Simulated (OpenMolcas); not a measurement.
**Rh³⁺ among point charges: CASSCF and CASPT2 levels and susceptibility**

Aim: the splitting of the states of Rh³⁺ in the field of 6 point charges, its lowest levels with spin-orbit coupling and its magnetic susceptibility.

Method: state-averaged CASSCF and CASPT2, spin-orbit coupling by RASSI with atomic mean-field integrals. Code: OpenMolcas 26.06.

## Step 1: The atom as given

- Species: Rh³⁺ (rhodium, Z = 45, 42 electrons)
- Basis: ANO-RCC-VDZP [6s5p3d1f], 43 functions
- Scalar Hamiltonian: DKH2, point nucleus
- Inactive shells: 1s 2s 2p 3s 3p 3d 4s 4p
- Active space: 6 electrons in 5 orbitals (4d)
- Some configurations of this space: 4d6
- Orbitals: optimised for each spin and parity, averaged over all roots

The outer shells:

4d6
```
4d [↑↓][↑ ][↑ ][↑ ][↑ ]
```

The ion sits among 6 point charges of -1 e arranged as an octahedron (Oh), 1.96 Å from the ion.

The work runs as a chain of OpenMolcas steps in one folder; each step below is one input file. Labels, J, g values, rates, χT and fits are worked out afterwards by a script from the matrices that RASSI stores. The input lists half of the charges; inversion (Group=XYZ) makes the rest.

## Step 2: One- and two-electron integrals

Contents of a.inp:

```
&GATEWAY
Coord
1

Rh 0.0 0.0 0.0
Basis=ANO-RCC-VDZP
Group=XYZ
NoMove
AngMom=0.0 0.0 0.0
AMFI
XField
3 Angstrom 0
1.960000 0.000000 0.000000 -1.000000
0.000000 1.960000 0.000000 -1.000000
0.000000 0.000000 1.960000 -1.000000
&SEWARD
```

Launch:

```bash
OMP_NUM_THREADS=1 MOLCAS_MEM=1689 MOLCAS_PROJECT=a pymolcas a.inp > a.log
```

The program printed:

```text
Basis set label: RH.ANO-RCC...6S5P3D1F.

      Electronic valence basis set:
      ------------------
      Associated Effective Charge  45.000000 au
      Associated Actual Charge     45.000000 au
      Nuclear Model: Point charge

      Shell  nPrim  nBasis  Cartesian Spherical Contaminant
         s      21       6        X
         p      18       5        X
         d      13       3                 X
         f       6       1                 X
                  Relativistic Douglas-Kroll-Hess integrals:
                    - DKH order of Hamiltonian: 2
                    - DKH order of Properties : 0
                  Atomic mean-field integrals
```

## Step 3: Reference wave functions, quintets of even parity, 5 roots

Contents of a.inp:

```
&RASSCF
FileOrb=start.orb
Symmetry=1
Spin=5
nActEl=6 0 0
Inactive=9 9
Ras2=5 0
CIRoot=5 5 1
SDav=5
CIMx=300
Iter=120 100
PrWF=0.3
OrbListing=Nothing
MaxOrb=0
>>> COPY $Project.JobIph JOB001
```

Launch:

```bash
OMP_NUM_THREADS=1 MOLCAS_MEM=1689 MOLCAS_PROJECT=a pymolcas a.inp > a.log
```

start.orb holds the contracted functions of the basis, ordered by shell, or the orbitals of the step before.

The program printed (excerpt; [...] marks lines left out):

```text
[...]
      Number of active orbitals                  5
[...]
      Spin quantum number                      2.0
[...]
      Active orbitals                            5   0
[...]
      Number of CSFs                             5
      Number of root(s) required                 5
[...]
      Convergence after  8 iterations
[...]
      Natural orbitals and occupation numbers for root  1
      sym 1:   1.000000   2.000000   1.000000   1.000000   1.000000
      Natural orbitals and occupation numbers for root  2
      sym 1:   1.000000   1.000000   1.000000   2.000000   1.000000
      Natural orbitals and occupation numbers for root  3
      sym 1:   2.000000   1.000000   1.000000   1.000000   1.000000
::    RASSCF root number  1 Total energy:  -4783.40002788
::    RASSCF root number  2 Total energy:  -4783.40002788
::    RASSCF root number  3 Total energy:  -4783.40002788
::    RASSCF root number  4 Total energy:  -4783.37533196
::    RASSCF root number  5 Total energy:  -4783.37533196
```

## Step 4: CASSCF: triplets of even parity, 45 roots

Contents of a.inp:

```
&RASSCF
FileOrb=start.orb
Symmetry=1
Spin=3
nActEl=6 0 0
Inactive=9 9
Ras2=5 0
CIRoot=45 45 1
SDav=45
CIMx=300
Iter=120 100
PrWF=0.3
OrbListing=Nothing
MaxOrb=0
>>> COPY $Project.JobIph JOB002
```

The program printed (excerpt; [...] marks lines left out):

```text
[...]
      Number of active orbitals                  5
[...]
      Spin quantum number                      1.0
[...]
      Active orbitals                            5   0
[...]
      Number of CSFs                            45
      Number of root(s) required                45
[...]
      Convergence after  7 iterations
[...]
      Natural orbitals and occupation numbers for root  1
      sym 1:   1.892891   0.866720   1.214026   1.737729   0.288635
      Natural orbitals and occupation numbers for root  2
      sym 1:   0.884571   1.892412   1.753813   1.197817   0.271387
      Natural orbitals and occupation numbers for root  3
      sym 1:   1.889166   0.143164   1.865334   1.086347   1.015988
::    RASSCF root number  1 Total energy:  -4783.32656132
::    RASSCF root number  2 Total energy:  -4783.32656132
::    RASSCF root number  3 Total energy:  -4783.32656132
[...]
::    RASSCF root number 27 Total energy:  -4783.26905305
::    RASSCF root number 28 Total energy:  -4783.26128430
::    RASSCF root number 29 Total energy:  -4783.26128430
::    RASSCF root number 30 Total energy:  -4783.26128430
```

## Step 5: CASSCF: singlets of even parity, 50 roots

Contents of a.inp:

```
&RASSCF
FileOrb=start.orb
Symmetry=1
Spin=1
nActEl=6 0 0
Inactive=9 9
Ras2=5 0
CIRoot=50 50 1
SDav=50
CIMx=300
Iter=120 100
PrWF=0.3
OrbListing=Nothing
MaxOrb=0
>>> COPY $Project.JobIph JOB003
```

Launch:

```bash
OMP_NUM_THREADS=1 MOLCAS_MEM=1689 MOLCAS_PROJECT=a pymolcas a.inp > a.log
```

The program printed (excerpt; [...] marks lines left out):

```text
[...]
      Number of active orbitals                  5
[...]
      Spin quantum number                      0.0
[...]
      Active orbitals                            5   0
[...]
      Number of CSFs                            50
      Number of root(s) required                50
[...]
      Convergence after  7 iterations
[...]
      Natural orbitals and occupation numbers for root  1
      sym 1:   1.927838   0.108243   1.927838   1.927838   0.108243
      Natural orbitals and occupation numbers for root  2
      sym 1:   1.879183   0.166001   1.948523   1.073278   0.933015
      Natural orbitals and occupation numbers for root  3
      sym 1:   0.959086   1.949609   1.045602   1.905715   0.139988
::    RASSCF root number  1 Total energy:  -4783.30275304
::    RASSCF root number  2 Total energy:  -4783.28672058
::    RASSCF root number  3 Total energy:  -4783.28672058
[...]
::    RASSCF root number 27 Total energy:  -4783.20776273
::    RASSCF root number 28 Total energy:  -4783.20776273
::    RASSCF root number 29 Total energy:  -4783.19993868
::    RASSCF root number 30 Total energy:  -4783.19348256
```

## Step 6: State interaction with spin-orbit coupling

Contents of a.inp:

```
&RASSI
NrOfJobIphs=3 5 45 50
1 2 3 4 5
1 2 3 4 5 6 7 8 9 10 11 12 13 14 15 16 17 18 19 20 21 22 23 24 25 26 27
28 29 30 31 32 33 34 35 36 37 38 39 40 41 42 43 44 45
1 2 3 4 5 6 7 8 9 10 11 12 13 14 15 16 17 18 19 20 21 22 23 24 25 26 27
28 29 30 31 32 33 34 35 36 37 38 39 40 41 42 43 44 45 46 47 48 49 50
IphNames
JOB001
JOB002
JOB003
EJob
SpinOrbit
DIPRint=1.0
SOCoupling=1000.0
Subsets=2
Property=9
'ANGMOM' 1 'ANGMOM' 2 'ANGMOM' 3 'MLTPL  1' 1 'MLTPL  1' 2 'MLTPL  1' 3
'AMFI' 1 'AMFI' 2 'AMFI' 3
SOProperty=3
'ANGMOM' 1 'ANGMOM' 2 'ANGMOM' 3
```

Launch:

```bash
OMP_NUM_THREADS=1 MOLCAS_MEM=1689 MOLCAS_PROJECT=a pymolcas a.inp > a.log
```

The program printed (excerpt; [...] marks lines left out):

```text
SPIN-FREE ENERGIES:
  (Shifted by EMIN (a.u.) =      -4783.4000278825)
 SF State       Relative EMIN(au)   Rel lowest level(eV)    D:o, cm**(-1)      L_eff
     1             0.0000000000        0.0000000000              0.0000         2.0
     2             0.0000000000        0.0000000000              0.0000         2.0
     3             0.0000000000        0.0000000000              0.0000         2.0
     4             0.0246959221        0.6720102739           5420.1284         2.0
     5             0.0246959221        0.6720102739           5420.1284         2.0
     6             0.0734665580        1.9991268857          16124.0457         4.1
     7             0.0734665580        1.9991268857          16124.0457         4.1
     8             0.0734665580        1.9991268857          16124.0457         4.1
     9             0.0831119284        2.2615907849          18240.9598         4.6
    10             0.0831119284        2.2615907849          18240.9598         4.6
[...]
Eigenvalues of complex Hamiltonian:
   -----------------------------------
  (Shifted by EMIN (a.u.) =      -4783.4000278825)
 SO State       Relative EMIN(au)   Rel lowest level(eV)    D:o, cm**(-1)     J-value
     1            -0.0067059968        0.0000000000              0.0000         3.0
     2            -0.0067059968        0.0000000000              0.0000         3.3
     3            -0.0067059968        0.0000000000              0.0000         3.0
     4            -0.0045591865        0.0584176849            471.1704         2.6
     5            -0.0045591865        0.0584176849            471.1704         3.1
     6            -0.0039537846        0.0748915090            604.0408         2.0
     7            -0.0039537846        0.0748915090            604.0408         3.2
     8            -0.0039537846        0.0748915090            604.0408         3.2
     9            -0.0016616830        0.1372627699           1107.0989         2.6
    10             0.0006545478        0.2002906230           1615.4528         2.0
    11             0.0006545478        0.2002906230           1615.4528         2.5
[...]
```

Time for these steps: 25 s (1 thread of Intel Xeon 6975P-C (Granite Rapids), shared host).

States without spin-orbit coupling:

```tsv
state	degeneracy	E (cm-1)	free-ion L (%)
5T2	3	0	D (100)
5E	2	5420	D (100)
3T1	3	16124	H (62)
3T2	3	18241	H (75)
3T1	3	20018	H (67)
1A1	1	21349	G (48)
3E	2	21958	H (76)
3T2	3	22335	G (74)
3T1	3	22844	P (57)
1T1	3	24868	I (66)
3T2	3	25569	F (73)
3A2	1	25625	F (100)
3T1	3	25887	H (43)
3E	2	26789	G (74)
1T2	3	28153	I (96)
3A1	1	28746	G (100)
1E	2	30065	G (68)
3T1	3	30451	G (45)
1A1	1	30782	I (49)
3T2	3	31580	D (90)
1T2	3	31922	I (69)
1A2	1	32188	I (97)
1T1	3	32378	G (65)
3E	2	34455	D (94)
```

With spin-orbit coupling:

```csv
E (cm-1),Degeneracy,Label,2S+1
0.0,3,T2,5
471.2,2,E,5
604.0,3,T1,5
1107,1,A1,5
1615,3,T1,5
1828,3,T2,5
6660,1,A2,5
6721,3,T2,5
6779,2,E,5
6904,3,T1,5
7009,1,A1,5
16335,1,A1,3
16426,2,E,3
16705,3,T2,3
17708,3,T1,3
18718,3,T1,3
19148,1,A2,3
19294,3,T2,3
19464,2,E,3
20462,2,E,3
20760,3,T1,3
20974,3,T2,3
21451,1,A1,3
22188,3,T1,3
```

The table of states holds 24 of 43 computed; the rest, higher up, is left out.

Powder χT (cm³ K/mol): 3.39 at 2 K, 3.40 at 5 K, 3.43 at 10 K, 3.47 at 20 K, 3.62 at 50 K, 3.85 at 100 K, 4.07 at 150 K, 4.25 at 200 K, 4.38 at 250 K, 4.48 at 300 K.

Orbitals of the lowest block (energies include the constant potential of the surroundings):

```tsv
shell	space	energy (hartree)	mean occupation	⟨r²⟩ (bohr²)
1s	inactive	-857.1456	2.000	0.00140
2s	inactive	-127.0423	2.000	0.0236
2p	inactive	-113.6499	6.000	0.0187
3s	inactive	-23.7691	2.000	0.173
3p	inactive	-19.2385	6.000	0.175
3d	inactive	-11.9739	10.000	0.163
4s	inactive	-3.4235	2.000	1.09
4p	inactive	-2.0300	6.000	1.31
4d	RAS2		6.000	2.26
```

(Continued in part 2 of 2.)
